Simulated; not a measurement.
# H3ISi: ladder of methods at one geometry, by script

Wanted for H3ISi: a ladder of methods at one geometry. SMILES: [SiH3]I.

Computed with the Python package of the program. The levels of theory stand in the script.

### Step 1. Starting point

Bond lengths: Si1–I2 2.381 Å, Si1–H3 1.523 Å, Si1–H4 1.458 Å, Si1–H5 1.522 Å. Angles: I2–Si1–H3 112.6°, I2–Si1–H4 110.4°, I2–Si1–H5 111.2°, H3–Si1–H4 109.5°, H3–Si1–H5 106.6°, H4–Si1–H5 106.2°.

The script holds or builds the structure itself.

### Step 2. Script

methods_h3isi.py reads:

```python
"""H3ISi at several levels of theory."""

import dft as az


def main() -> None:
    geometry_ang = [
        ("Si", (-0.1246, 0.0286, -0.0538)),
        ("I", (1.9111, -0.9357, 0.718)),
        ("H", (-1.1847, 0.1117, 1.0367)),
        ("H", (-0.6476, -0.7267, -1.1857)),
        ("H", (0.0957, 1.4484, -0.5565)),
    ]
    mol = az.Crystal.molecule()
    for symbol, xyz in geometry_ang:
        mol = mol.atom(symbol, xyz)

    calculation = mol.calculation().basis(gaussian="def2-SVP")

    methods = ["mp2", "ccsd", "ccsd_t"]
    reports = [calculation.correlation(m).run().report for m in methods]
    print(f"Hartree-Fock reference {reports[0]['reference_energy_ev'] / 27.211386246:.6f} Ha")
    best = reports[-1]["free_energy_ev"] - reports[-1]["reference_energy_ev"]
    for method, each in zip(methods, reports):
        gained = each["free_energy_ev"] - each["reference_energy_ev"]
        print(f"{method:8s} total {each['free_energy_ev'] / 27.211386246:.6f} Ha  correlation {gained:9.4f} eV  ({100 * gained / best:.1f} % of the last)")


if __name__ == "__main__":
    main()
```

### Step 3. The calls as engine input

The package turns the script's settings into the engine's input (first run):

```yaml
crystal:
  periodic: [false, false, false]
  atoms:
    - { symbol: Si, position_ang: [-0.1246, 0.0286, -0.0538] }
    - { symbol: I, position_ang: [1.9111, -0.9357, 0.718] }
    - { symbol: H, position_ang: [-1.1847, 0.1117, 1.0367] }
    - { symbol: H, position_ang: [-0.6476, -0.7267, -1.1857] }
    - { symbol: H, position_ang: [0.0957, 1.4484, -0.5565] }
basis:
  gaussian:
    orbitals: def2-SVP
correlation:
  method: mp2
```

### Step 4. The run

On the command line:

```bash
python methods_h3isi.py
```

The log of the run:

```text
Hartree-Fock reference -587.266407 Ha
mp2      total -587.490205 Ha  correlation   -6.0899 eV  (86.2 % of the last)
ccsd     total -587.520429 Ha  correlation   -6.9123 eV  (97.8 % of the last)
ccsd_t   total -587.526016 Ha  correlation   -7.0643 eV  (100.0 % of the last)
```

Run time: 2.9 s. Hardware: 1 thread of Arm Neoverse V2, shared host; peak memory 0.19 GiB.

### Step 5. What changed from run to run

The engine's inputs for the other runs:

Run 2, against run 1:

```diff
@@ -13 +13 @@
-  method: mp2
+  method: ccsd
```

Run 3, against run 1:

```diff
@@ -13 +13 @@
-  method: mp2
+  method: ccsd_t
```

### Step 6. What each run gave

From the records of these 3 runs:

```csv
run,method,energy (eV),iterations in all,CPU time (s)
1,mp2,-15986.4229,12,0.46
2,ccsd,-15987.2453,18,0.91
3,ccsd_t,-15987.3974,18,1.2
```

Correlation energies (total less mean field):

```csv
method,correlation (eV),share of the last,miss against the last (eV),CPU time (s)
mp2,-6.090,86.2 %,+0.974,0.46
ccsd,-6.912,97.8 %,+0.152,0.91
ccsd_t,-7.064,100.0 %,+0.000,1.2
```

### Step 7. Summary of results

| quantity | value |
| --- | --- |
| runs compared | 3 |
| correlation energy, last run | -7.064 eV |

**Reading.** mp2 catches 86 % of the correlation energy of ccsd_t. Reading the output:
- The geometry is a force-field or estimated start, not a minimum of this method, and the basis set is short of its limit. A lower total doesn't mark the better method: functionals have no common bound, and MP2 and coupled cluster aren't variational.
- def2 sets replace the cores of elements past krypton by effective core potentials.
- Inner cores stay frozen; a filled d shell under the valence of the heavier atoms is correlated with it.
